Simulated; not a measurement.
# LiCrCl3: what a guessed cell relaxes into, part 2 of 3

The task: take a trial cell of LiCrCl3 to zero force and stress.

DFT PBE, scalar-relativistic, plane waves, PAW. Earlier steps stand in the parts before.

## Step 3: Rough relaxation on the coarse mesh

Input file input.yaml:

```yaml
crystal:
  lattice:
    - [4.75294493, 0.0, 0.0]
    - [0.0, 4.75294493, 0.0]
    - [0.0, 0.0, 4.75294493]
  atoms:
    - { symbol: Li, position: [0.0, 0.0, 0.0] }
    - { symbol: Cr, position: [0.5, 0.5, 0.5], spin: 3.0 }
    - { symbol: Cl, position: [0.0, 0.5, 0.5] }
    - { symbol: Cl, position: [0.5, 0.0, 0.5] }
    - { symbol: Cl, position: [0.5, 0.5, 0.0] }
basis:
  ecutwfc: 420
kpoints:
  mp_grid: { grid: [4, 4, 4] }
hamiltonian:
  xc: pbe
scf:
  occupations: { method: gaussian, width: 0.1 }
  lower_state_search: "off"
output:
  forces: true
  stress: true
  eigenvalues: true
  populations: true
magnetization:
  spin_polarized: true
relax:
  adjacent_minimum: "off"
  f_tol: 0.04
  max_steps: 70
  cell: { stress_tol: 0.4 }
```

Launch:

```
$ dft run input.yaml --threads 1 --pin off --max-ram 2048MiB --backend cpu --events-out ev --progress --plain --runs-dir out
```

Standard output:

```text
Warning: RAYON_NUM_THREADS=1 ignored (pool sized by the plan → 1); use --threads N
Engine: dft, aarch64-unknown-linux-gnu
Pseudopotentials: kind: paw
Pseudopotential: Li, paw, valence charge 3, recommended cutoff 420 eV (normal), Li.paw
Pseudopotential: Cr, paw, valence charge 14, recommended cutoff 420 eV (normal), Cr.paw
Pseudopotential: Cl, paw, valence charge 7, recommended cutoff 420 eV (normal), Cl.paw
Functional definition: PBE
  parameter kappa = 0.804
  parameter beta = 0.06672455060314922
  exchange = pbe_x(kappa = kappa, mu = beta*pi^2/3)
  correlation = pbe_c(beta = beta)
Crystal: 5 atoms, lattice volume = 107.371 Å³
Basis set: ecut = 420 eV, 2103 PW (Γ), exchange–correlation on 64×64×64 points (8 copies of the dense FFT grid, shifted against one another)
Bands: 26, of which v1, the nominal top of the filled ones, is band 19 counted from 1 (18 counted from 0)
Symmetry: 48 space group operations
Space group: Pm-3m (ITA 221), of the structure as read, at distance tolerance 4.8e-5 Å
Magnetic group: BNS 221.92 (UNI 1594), of the structure as read, at distance tolerance 4.8e-5 Å
k-points: 10 of 64
Non-local potential: Li, projectors of the file, l = 0: 3, l = 1: 2, l = 2: 1
Non-local potential: Cr, projectors of the file, l = 0: 3, l = 1: 2, l = 2: 3, l = 3: 1
Non-local potential: Cl, projectors of the file, l = 0: 2, l = 1: 2, l = 2: 2
PAW form: soft (Blöchl's): semilocal exchange-correlation on the pseudo side does not see the compensation charge
PAW one-centre angular grid: Li, 110 points (default); XC on 64 Gauss nodes
PAW one-centre angular grid: Cr, 590 points (default); XC on 64 Gauss nodes
PAW one-centre angular grid: Cl, 110 points (default); XC on 64 Gauss nodes
Initial density: superposition of atomic densities (chi_scale 0.1, normalization cell, long waves kept (reshape's long-wave potential 0.01 eV rms))
Starting moments: Σ|m| = 3 μB on 1 of 5 sites
Initial wavefunctions: pseudopotential atomic-orbital guess
Functional: x = pbe(κ = 0.804, μ = 0.2195149727645171), c = pbe(β = 0.06672455060314922)
SCF iter   1: F=—  HF=-6828.332164 eV  |F-HF|=—  |Δ(HF+E_count)|=         —  Δρ=8.48e-2 (↑8.48e-2 ↓3.38e-2)  dr2=1.85e1  dr2_m=7.85e-1  M=3.564 μB ∫|m|=3.677 μB  β_m=0.30  ethr=3.10e-3  ⟨swp⟩=6.3  Hψ=2252  notcnv=0
preconditioner: auto → Resta (q_TF=auto, 2.295 Å⁻¹)  ε∞=5.3  [insulator: Δε(μ)=0.500 eV  Ē_g=9.182 eV  σ=0.100 eV  W_gap=0.79  n_scr=26 (ndim 8)  ℏωp=19.0 eV  f_vac=0.000  D(μ)=1.83/eV (n_scr^D=6)  ε∞_Penn≈5.3]
spin=Collinear: Resta preconditioning applied to the charge; magnetization (m = ρ↑ − ρ↓) channel mixes plain (no charge-response kernel on spin).
SCF iter   2: F=—  HF=-6825.841267 eV  |F-HF|=—  |Δ(HF+E_count)|=    2.49e0  Δρ=2.77e-2 (↑2.30e-2 ↓2.77e-2)  dr2=3.74e-1  dr2_m=5.47e-1  M=3.859 μB ∫|m|=3.911 μB  β_m=0.30  ethr=3.10e-3  ⟨swp⟩=3.0  Hψ=1246  notcnv=0  defer=25
Mixer restart at iter 2: flushing history
spin-set hold released at iteration 2 (the charge has settled, or the pull on large starting moments outlasts its swing): the magnetisation degrees of freedom join the quasi-Newton model from the next iteration; the mixer history was flushed
SCF iter   3: F=—  HF=-6825.929470 eV  |F-HF|=—  |Δ(HF+E_count)|=   8.82e-2  Δρ=2.21e-2 (↑2.19e-2 ↓2.21e-2)  dr2=2.22e-1  dr2_m=4.44e-1  M=3.998 μB ∫|m|=4.052 μB  β_m=0.62  ethr=9.84e-4  ⟨swp⟩=2.0  Hψ=736  notcnv=0  defer=31
SCF iter   4: F=—  HF=-6826.162175 eV  |F-HF|=—  |Δ(HF+E_count)|=   2.33e-1  Δρ=1.32e-2 (↑1.32e-2 ↓2.95e-3)  dr2=1.92e-1  dr2_m=3.60e-2  M=4.000 μB ∫|m|=4.084 μB  β_m=0.53  ethr=5.85e-4  ⟨swp⟩=2.5  Hψ=1050  notcnv=0  defer=34
SCF iter   5: F=—  HF=-6826.118447 eV  |F-HF|=—  |Δ(HF+E_count)|=   4.37e-2  Δρ=4.03e-3 (↑4.03e-3 ↓3.00e-3)  dr2=8.04e-3  dr2_m=1.11e-2  M=4.000 μB ∫|m|=4.099 μB  β_m=0.75  ethr=5.04e-4  ⟨swp⟩=2.0  Hψ=1068  notcnv=0  defer=35
SCF iter   6: F=—  HF=-6826.123274 eV  |F-HF|=—  |Δ(HF+E_count)|=   4.83e-3  Δρ=8.92e-4 (↑8.09e-4 ↓8.92e-4)  dr2=5.29e-3  dr2_m=3.15e-5  M=4.000 μB ∫|m|=4.095 μB  β_m=0.88  ethr=2.12e-5  ⟨swp⟩=2.2  Hψ=682  notcnv=0  defer=35
SCF iter   7: F=—  HF=-6826.124570 eV  |F-HF|=—  |Δ(HF+E_count)|=   1.30e-3  Δρ=6.58e-4 (↑6.58e-4 ↓3.16e-4)  dr2=4.96e-4  dr2_m=1.94e-4  M=4.000 μB ∫|m|=4.097 μB  β_m=0.94  ethr=1.39e-5  ⟨swp⟩=2.2  Hψ=808  notcnv=0  defer=35
SCF iter   8: F=—  HF=-6826.124636 eV  |F-HF|=—  |Δ(HF+E_count)|=   6.62e-5  Δρ=1.80e-4 (↑1.80e-4 ↓1.04e-4)  dr2=1.56e-5  dr2_m=1.78e-5  M=4.000 μB ∫|m|=4.097 μB  β_m=0.97  ethr=1.30e-6  ⟨swp⟩=2.0  Hψ=723  notcnv=0  defer=35
SCF iter   9: F=—  HF=-6826.124882 eV  |F-HF|=—  |Δ(HF+E_count)|=   2.46e-4  Δρ=3.88e-5 (↑3.88e-5 ↓2.50e-5)  dr2=1.42e-6  dr2_m=7.41e-7  M=4.000 μB ∫|m|=4.097 μB  β_m=0.98  ethr=4.11e-8  ⟨swp⟩=2.1  Hψ=853  notcnv=0  defer=35
iter 10 did not close the SCF: its close was put off until two iterations running show no level that it waits for move by more than its bar (scf_convergence_deferred on its scf_iter line)
SCF iter  10: F=-6826.124883 eV  HF=-6826.124883 eV  |F-HF|=5.20e-8  |Δ(HF+E_count)|=   9.46e-7  Δρ=3.94e-6 (↑3.94e-6 ↓3.45e-6)  dr2=5.73e-8  dr2_m=4.29e-10  M=4.000 μB ∫|m|=4.097 μB  β_m=0.97  ethr=2.63e-10  ⟨swp⟩=6.9  Hψ=2289  notcnv=0
iter 11 did not close the SCF: its close was put off until two iterations running show no level that it waits for move by more than its bar (scf_convergence_deferred on its scf_iter line)
SCF iter  11: F=-6826.124883 eV  HF=-6826.124883 eV  |F-HF|=1.03e-8  |Δ(HF+E_count)|=   6.22e-8  Δρ=1.01e-6 (↑9.65e-7 ↓1.01e-6)  dr2=3.26e-9  dr2_m=1.44e-10  M=4.000 μB ∫|m|=4.097 μB  β_m=0.98  ethr=1.51e-10  ⟨swp⟩=2.5  Hψ=1716  notcnv=0
SCF iter  12: F=-6826.124883 eV  HF=-6826.124883 eV  |F-HF|=8.05e-10  |Δ(HF+E_count)|=   1.07e-8  Δρ=2.81e-7 (↑2.81e-7 ↓2.28e-7)  dr2=2.85e-10  dr2_m=1.00e-11  M=4.000 μB ∫|m|=4.097 μB  ethr=8.57e-12  ⟨swp⟩=1.0  Hψ=1363  notcnv=0
SCF 1 converged in 12 iterations: F = -6826.124883 eV  dr2 = 2.85e-10
relax step   1: F+E_penalty+E_count = -6826.12488315 eV  Δ(F+E_penalty+E_count) = +0.000e0 eV  max|allowed force component| = 2.479e-29 eV/Å  Δτ_max = 0.0000 Å  P = +4.332 GPa  Ω = 107.371 Å³  (12 SCF iters, dr2 threshold 1.00e-7 eV, accepted)
Crystal: 5 atoms, lattice volume = 113.892 Å³
Basis set: ecut = 420 eV, 2205 PW (Γ), exchange–correlation on 64×64×64 points (8 copies of the dense FFT grid, shifted against one another)
Initial density: handed on by an earlier stage of this run
Starting moments: Σ|m| = 3 μB on 1 of 5 sites; this step starts from the density that it was given
Initial wavefunctions: those handed on with the density
iter 1 solved again at ethr=8.31e-5 eV; its pass at ethr=3.10e-3 eV (dr2=3.16e-2 eV) is discarded
SCF iter   1: F=—  HF=-6826.244597 eV  |F-HF|=—  |Δ(HF+E_count)|=         —  Δρ=2.17e-3 (↑2.17e-3 ↓2.06e-3)  dr2=3.10e-2  dr2_m=5.07e-4  M=4.000 μB ∫|m|=4.113 μB  β_m=0.30  ethr=8.31e-5  ⟨swp⟩=1.0  Hψ=2621  notcnv=0
preconditioner: auto → Kerker (q_TF=auto, 2.272 Å⁻¹)  [metal: Δε(μ)=0.037 eV  Ē_g=9.939 eV  σ=0.100 eV  W_gap=0.21  n_scr=26 (ndim 8)  ℏωp=18.4 eV  f_vac=0.145  D(μ)=3.28/eV (n_scr^D=26)]
spin=Collinear: Kerker preconditioning applied to the charge; magnetization (m = ρ↑ − ρ↓) channel mixes plain (no charge-response kernel on spin).
SCF iter   2: F=—  HF=-6826.239929 eV  |F-HF|=—  |Δ(HF+E_count)|=   4.67e-3  Δρ=1.29e-3 (↑1.03e-3 ↓1.29e-3)  dr2=9.39e-3  dr2_m=5.71e-4  M=4.000 μB ∫|m|=4.116 μB  β_m=0.41  ethr=8.16e-5  ⟨swp⟩=2.0  Hψ=625  notcnv=0
SCF iter   3: F=—  HF=-6826.238591 eV  |F-HF|=—  |Δ(HF+E_count)|=   1.34e-3  Δρ=8.54e-4 (↑8.54e-4 ↓5.76e-4)  dr2=2.43e-3  dr2_m=3.02e-4  M=4.000 μB ∫|m|=4.117 μB  β_m=0.68  ethr=2.47e-5  ⟨swp⟩=1.7  Hψ=567  notcnv=0
SCF iter   4: F=—  HF=-6826.238052 eV  |F-HF|=—  |Δ(HF+E_count)|=   5.40e-4  Δρ=1.58e-4 (↑1.42e-4 ↓1.58e-4)  dr2=2.00e-4  dr2_m=1.46e-6  M=4.000 μB ∫|m|=4.116 μB  β_m=0.84  ethr=6.40e-6  ⟨swp⟩=2.5  Hψ=797  notcnv=0
SCF iter   5: F=—  HF=-6826.238072 eV  |F-HF|=—  |Δ(HF+E_count)|=   1.99e-5  Δρ=8.20e-5 (↑8.20e-5 ↓4.78e-5)  dr2=3.46e-5  dr2_m=1.37e-6  M=4.000 μB ∫|m|=4.116 μB  β_m=0.92  ethr=5.26e-7  ⟨swp⟩=2.3  Hψ=790  notcnv=0
SCF iter   6: F=—  HF=-6826.238079 eV  |F-HF|=—  |Δ(HF+E_count)|=   7.62e-6  Δρ=3.83e-5 (↑3.83e-5 ↓2.04e-5)  dr2=7.37e-6  dr2_m=1.83e-7  M=4.000 μB ∫|m|=4.116 μB  β_m=0.96  ethr=9.11e-8  ⟨swp⟩=2.2  Hψ=673  notcnv=0
SCF iter   7: F=—  HF=-6826.238081 eV  |F-HF|=—  |Δ(HF+E_count)|=   1.36e-6  Δρ=1.71e-5 (↑1.71e-5 ↓9.78e-6)  dr2=1.31e-6  dr2_m=4.29e-8  M=4.000 μB ∫|m|=4.117 μB  β_m=0.98  ethr=1.94e-8  ⟨swp⟩=2.4  Hψ=831  notcnv=0
SCF iter   8: F=-6826.238081 eV  HF=-6826.238081 eV  |F-HF|=4.39e-8  |Δ(HF+E_count)|=   3.84e-7  Δρ=4.08e-6 (↑4.08e-6 ↓3.33e-6)  dr2=1.29e-7  dr2_m=9.82e-10  M=4.000 μB ∫|m|=4.117 μB  ethr=1.32e-9  ⟨swp⟩=4.8  Hψ=1891  notcnv=0
SCF 2 converged in 8 iterations: F = -6826.238081 eV  dr2 = 1.29e-7
relax step   2: F+E_penalty+E_count = -6826.23808113 eV  Δ(F+E_penalty+E_count) = -1.132e-1 eV  max|allowed force component| = 1.332e-29 eV/Å  Δτ_max = 0.0000 Å  P = +1.401 GPa  Ω = 113.892 Å³  energy of the carried Pulay correction = -4.672e-4 eV  (8 SCF iters, dr2 threshold 5.00e-7 eV, accepted)
Crystal: 5 atoms, lattice volume = 117.294 Å³
Basis set: ecut = 420 eV, 2301 PW (Γ), exchange–correlation on 64×64×64 points (8 copies of the dense FFT grid, shifted against one another)
iter 1 solved again at ethr=2.05e-5 eV; its pass at ethr=3.10e-3 eV (dr2=7.78e-3 eV) is discarded
SCF iter   1: F=—  HF=-6826.255928 eV  |F-HF|=—  |Δ(HF+E_count)|=         —  Δρ=1.09e-3 (↑1.09e-3 ↓9.62e-4)  dr2=7.64e-3  dr2_m=1.31e-4  M=4.000 μB ∫|m|=4.125 μB  β_m=0.30  ethr=2.05e-5  ⟨swp⟩=1.0  Hψ=2616  notcnv=0
preconditioner: auto → none  [metal: Δε(μ)=0.036 eV  Ē_g=9.810 eV  σ=0.100 eV  W_gap=0.20  n_scr=26 (ndim 8)  ℏωp=18.1 eV  f_vac=0.153  D(μ)=3.29/eV (n_scr^D=26)]
SCF iter   2: F=—  HF=-6826.254231 eV  |F-HF|=—  |Δ(HF+E_count)|=   1.70e-3  Δρ=9.27e-4 (↑9.27e-4 ↓3.47e-4)  dr2=5.84e-4  dr2_m=3.19e-4  M=4.000 μB ∫|m|=4.129 μB  β_m=0.29  ethr=2.01e-5  ⟨swp⟩=2.1  Hψ=790  notcnv=0
SCF iter   3: F=—  HF=-6826.254204 eV  |F-HF|=—  |Δ(HF+E_count)|=   2.73e-5  Δρ=4.88e-4 (↑4.88e-4 ↓2.95e-4)  dr2=1.58e-4  dr2_m=1.34e-4  M=4.000 μB ∫|m|=4.128 μB  β_m=0.55  ethr=1.54e-6  ⟨swp⟩=2.3  Hψ=715  notcnv=0
SCF iter   4: F=—  HF=-6826.254334 eV  |F-HF|=—  |Δ(HF+E_count)|=   1.30e-4  Δρ=1.07e-4 (↑1.07e-4 ↓4.41e-5)  dr2=7.90e-6  dr2_m=5.48e-6  M=4.000 μB ∫|m|=4.127 μB  β_m=0.65  ethr=4.16e-7  ⟨swp⟩=2.1  Hψ=852  notcnv=0
SCF iter   5: F=-6826.254339 eV  HF=-6826.254339 eV  |F-HF|=6.89e-8  |Δ(HF+E_count)|=   4.74e-6  Δρ=1.05e-5 (↑1.05e-5 ↓7.16e-6)  dr2=5.02e-8  dr2_m=7.24e-8  M=4.000 μB ∫|m|=4.127 μB  ethr=1.32e-9  ⟨swp⟩=4.0  Hψ=2264  notcnv=0
SCF 3 converged in 5 iterations: F = -6826.254339 eV  dr2 = 5.02e-8
relax step   3: F+E_penalty+E_count = -6826.25433862 eV  Δ(F+E_penalty+E_count) = -1.626e-2 eV  max|allowed force component| = 1.759e-29 eV/Å  Δτ_max = 0.0000 Å  P = +0.184 GPa  Ω = 117.294 Å³  energy of the carried Pulay correction = -7.002e-4 eV  (5 SCF iters, dr2 threshold 5.00e-7 eV, accepted)
Basis set: ecut = 420 eV, 2301 PW (Γ), exchange–correlation on 72×72×72 points (8 copies of the dense FFT grid, shifted against one another)
Initial wavefunctions: pseudopotential atomic-orbital guess (no wavefunctions were taken with the density)
iter 1 solved again at ethr=3.53e-7 eV; its pass at ethr=3.10e-3 eV (dr2=1.34e-4 eV) is discarded
SCF iter   1: F=—  HF=-6826.250971 eV  |F-HF|=—  |Δ(HF+E_count)|=         —  Δρ=2.08e-4 (↑2.08e-4 ↓1.07e-4)  dr2=3.38e-6  dr2_m=4.17e-6  M=4.000 μB ∫|m|=4.127 μB  β_m=0.30  ethr=3.53e-7  ⟨swp⟩=3.0  Hψ=3532  notcnv=0
preconditioner: auto → none  [metal: Δε(μ)=0.036 eV  Ē_g=9.789 eV  σ=0.100 eV  W_gap=0.20  n_scr=26 (ndim 8)  ℏωp=18.1 eV  f_vac=0.151  D(μ)=3.29/eV (n_scr^D=26)]
SCF iter   2: F=—  HF=-6826.253247 eV  |F-HF|=—  |Δ(HF+E_count)|=   2.28e-3  Δρ=1.47e-4 (↑1.47e-4 ↓7.62e-5)  dr2=2.20e-6  dr2_m=2.04e-6  M=4.000 μB ∫|m|=4.127 μB  β_m=0.59  ethr=8.88e-9  ⟨swp⟩=2.0  Hψ=879  notcnv=0
SCF iter   3: F=—  HF=-6826.255555 eV  |F-HF|=—  |Δ(HF+E_count)|=   2.31e-3  Δρ=5.10e-5 (↑5.10e-5 ↓1.63e-5)  dr2=4.71e-6  dr2_m=3.68e-7  M=4.000 μB ∫|m|=4.127 μB  β_m=0.46  ethr=5.80e-9  ⟨swp⟩=2.0  Hψ=894  notcnv=0
SCF iter   4: F=—  HF=-6826.255596 eV  |F-HF|=—  |Δ(HF+E_count)|=   4.16e-5  Δρ=5.10e-6 (↑5.10e-6 ↓4.82e-6)  dr2=7.39e-8  dr2_m=3.31e-9  M=4.000 μB ∫|m|=4.127 μB  β_m=0.42  ethr=5.80e-9  ⟨swp⟩=2.1  Hψ=840  notcnv=0
SCF iter   5: F=—  HF=-6826.255665 eV  |F-HF|=—  |Δ(HF+E_count)|=   6.87e-5  Δρ=2.66e-6 (↑2.41e-6 ↓2.66e-6)  dr2=2.33e-8  dr2_m=1.76e-9  M=4.000 μB ∫|m|=4.127 μB  β_m=0.71  ethr=1.94e-10  ⟨swp⟩=2.0  Hψ=904  notcnv=0
SCF iter   6: F=-6826.255665 eV  HF=-6826.255665 eV  |F-HF|=4.36e-9  |Δ(HF+E_count)|=   6.28e-8  Δρ=5.05e-7 (↑4.88e-7 ↓5.05e-7)  dr2=3.77e-10  dr2_m=1.76e-10  M=4.000 μB ∫|m|=4.127 μB  ethr=8.42e-12  ⟨swp⟩=2.3  Hψ=1880  notcnv=0
SCF 4 converged in 6 iterations: F = -6826.255665 eV  dr2 = 3.77e-10
relax step   4: F+E_penalty+E_count = -6826.25566486 eV  Δ(F+E_penalty+E_count) = -1.326e-3 eV  max|allowed force component| = 1.898e-29 eV/Å  Δτ_max = 0.0000 Å  P = +0.211 GPa  Ω = 117.294 Å³  stress off target by 2.11e-1 GPa  SCF on the basis re-selected at this cell (its energy is not comparable with the rows above)  (6 SCF iters)
basis re-selected at this cell: Δ(F+E_penalty+E_count) = -1.326e-3 eV, ΔP = +0.027 GPa vs the last step (what re-selecting the basis moved, of the pressure what is left beyond the Pulay correction that the steps carried, after the strain that the cell walked since its last selection, with what the two solves' SCF thresholds leave and, on support functions, any second-order correction that the steps lacked; it is no measure of the basis error at this ecutwfc). The dense FFT grid was sized anew with the basis: this SCF ran on 36×36×36 points, the steps before it on 32×32×32, so part of this shift can come from that change (see relax.cell in the input reference). This SCF's stress stands 2.11e-1 GPa from its target on what of the cell is left free (relax.cell.stress_tol is 4.00e-1 GPa) and its largest allowed force component is 1.90e-29 eV/Å (relax.f_tol is 4.00e-2 eV/Å): within both
SCF converged after 6 iterations
Magnetization: 4.0000 μB (21.0000 up, 17.0000 down)
Absolute magnetization: 4.1241 μB (∫|ρ↑−ρ↓|, with the PAW one-centre terms)
Spin contamination: 0.0280 ħ² per cell (⟨S²⟩ above its minimum at these occupations)
Per-site moments (μB) at R_I (Å): [(0.004402830025941693, 1.4278012699479428), (3.424873788514022, 1.0096079601669548), (0.01650710334396423, 1.0096079601669548), (0.016507103343963735, 1.0096079601669548), (0.016507103343963863, 1.0096079601669548)]
Free energy (F): -6826.255665 eV
Harris-Foulkes:  -6826.255665 eV  (|F-HF|=4.36e-9)
Internal energy: -6826.239213 eV  (E = F + TS)
E sigma→0 (E₀):  -6826.247439 eV
Entropy (-TS):   -0.016452 eV (-3.290 meV/atom)
Fermi energy:    5.140642 eV
--- Per-component energies (eV) ---
  E_band       = -489.361386
  E_kinetic    = 846.009578
  E_local      = -3593.026875  (includes V_loc(G=0)·N_el)
  E_nonlocal   = 138.016202
  E_hartree    = 1462.292830
  E_xc         = -469.468639
  E_vxc        = -554.892879  (∫ρ·V_xc dr)
  E_paw        = -3199.202730  (= ΣΔE_a)
  E_vpaw       = -250.054530  (= ΣTr[D̂ρ^β])
  E_aug_tail   = 0.000654  (compensation charges beyond the density's cutoff)
  E_ewald      = -2010.860232
  E_smearing   = -0.016452  (= −TS)
  E_closure    = -0.000000  (closes the sum)
  Σ components = -6826.255665   (vs F -6826.255665, Δ=0.00e0)
--- Forces (eV/Å), atoms counted from 1 ---
  atom   1  Li    -0.00000000     0.00000000     0.00000000
  atom   2  Cr    -0.00000000     0.00000000    -0.00000000
  atom   3  Cl     0.00000000     0.00000000     0.00000000
  atom   4  Cl    -0.00000000     0.00000000     0.00000000
  atom   5  Cl     0.00000000     0.00000000    -0.00000000
  max |Σ_I F_I| component: 3.13e-29 eV/Å
--- Stress (GPa, compression-positive) ---
        0.211042       0.000000       0.000000
        0.000000       0.211042       0.000000
        0.000000       0.000000       0.211042
  P = ⅓ Tr σ = 0.2110 GPa (2.110 kbar)
--- Band table (eV; the first three rows and the last of 20) ---
  k-point 0 ↑: bands = ["-68.0326", "-44.1632", "-39.4279", "-39.4279", "-39.4279", "-11.7289", "-10.8315", "-10.8315", "-0.8382", "-0.8382", "-0.8382", "1.3656", "1.3656", "1.3656", "1.6649", "1.6649", "1.6649", "3.0969", "3.0969", "3.0969", "3.9590", "3.9590", "6.2927", "7.4861", "10.5624", "10.5624"]
  k-point 1 ↑: bands = ["-68.0326", "-44.1632", "-39.4282", "-39.4279", "-39.4279", "-11.6117", "-10.9109", "-10.8268", "-0.9996", "-0.6992", "-0.6992", "0.8817", "0.9609", "0.9609", "1.2533", "1.5744", "1.5744", "3.1036", "3.5664", "3.5664", "3.9602", "4.5462", "6.9182", "8.5233", "9.5259", "10.4993"]
  k-point 2 ↑: bands = ["-68.0326", "-44.1632", "-39.4286", "-39.4279", "-39.4279", "-11.4482", "-11.0364", "-10.8221", "-1.1458", "-0.4915", "-0.4915", "0.3457", "0.5162", "0.5162", "1.1467", "1.5751", "1.5751", "3.1104", "3.9180", "3.9180", "3.9614", "4.8410", "8.1399", "8.2203", "10.1191", "10.1191"]
  k-point 9 ↓: bands = ["-64.2786", "-44.1606", "-35.7323", "-35.7323", "-35.7323", "-10.9698", "-10.9698", "-10.9698", "-2.1594", "-0.4282", "-0.4282", "-0.4282", "0.1151", "0.1151", "2.2312", "2.2312", "2.2312", "7.0510", "7.6022", "7.6022", "7.6022", "9.0034", "9.0034", "10.4811", "10.4811", "10.4811"]
--- Relaxed structure (3 steps of the walk, 3 accepted, 1 SCFs on fresh bases) ---
  F+E_penalty+E_count = -6826.25566486 eV   max|allowed force component| = 1.898e-29 eV/Å   (the final SCF, on the basis selected at the relaxed cell)
  cell:  # Å, volume = 117.2942 Å³
    - [4.895068897779174, -4.012354050806741e-36, 2.5679065925163143e-34]
    - [-4.012354050806741e-36, 4.895068897779174, 0.0]
    - [0.0, 0.0, 4.895068897779174]
  atoms:
    - { symbol: Li, position: [-1.5195289230664446e-36, 5.17061925226715e-37, -3.2712080984548236e-37] }
    - { symbol: Cr, position: [0.5, 0.5, 0.5] }
    - { symbol: Cl, position: [1.013019282024846e-36, 0.5, 0.5] }
    - { symbol: Cl, position: [0.5, -1.160751260706766e-37, 0.5] }
    - { symbol: Cl, position: [0.5, 0.5, 1.4773197863830959e-37] }
--- Löwdin populations: 5 sites ---
  site symbol       q [e]    m [muB]
     0     Li      2.2307     0.0157
     1     Cr     13.1508     3.8111
     2     Cl      7.4762     0.0301
     3     Cl      7.4762     0.0301
     4     Cl      7.4762     0.0301
  spilling = 0.004996 (of n_electrons = 38.000000)
```

It took 13 s on 1 thread of Arm Neoverse V2, shared host; peak memory 0.39 GiB.

Relaxation path:

| step | E - E(step 1) (eV/cell) | largest force component (eV/Å) | pressure (GPa) | volume (Å³) |
| --- | --- | --- | --- | --- |
| 1 | 0.0000 | 0.0000 | 4.33 | 107.37 |
| 2 | -0.1132 | 0.0000 | 1.40 | 113.89 |
| 3 | -0.1295 | 0.0000 | 0.18 | 117.29 |
| 4 | -0.1308 | 0.0000 | 0.21 | 117.29 |

Step 1 is the start. Step 4 repeats the geometry before it on a plane-wave basis chosen anew for that cell, so its energy need not be comparable with the rows above.

|  | before | after | change |
| --- | --- | --- | --- |
| a (Å) | 4.753 | 4.895 | +3.0 % |
| b (Å) | 4.753 | 4.895 | +3.0 % |
| c (Å) | 4.753 | 4.895 | +3.0 % |
| volume (Å³/atom) | 21.47 | 23.46 | +9.2 % |
| shortest distance (Å) | 2.376 | 2.448 | +3.0 % |
| space group (0.01 Å) | Pm-3m | Pm-3m | same |

The run keeps the 48 symmetry operations of the start, so it could not have lowered the symmetry.

Site by site:

| atom | moment in the atom's sphere (μB) | Löwdin electrons |
| --- | --- | --- |
| Li1 | 0.00 | 2.23 |
| Cr2 | 3.42 | 13.15 |
| Cl3 | 0.02 | 7.48 |
| Cl4 | 0.02 | 7.48 |
| Cl5 | 0.02 | 7.48 |

The Löwdin counts miss 0.19 of the 38 electrons, which the atomic orbitals do not span, so they are no charges.

(Continued in part 3 of 3.)
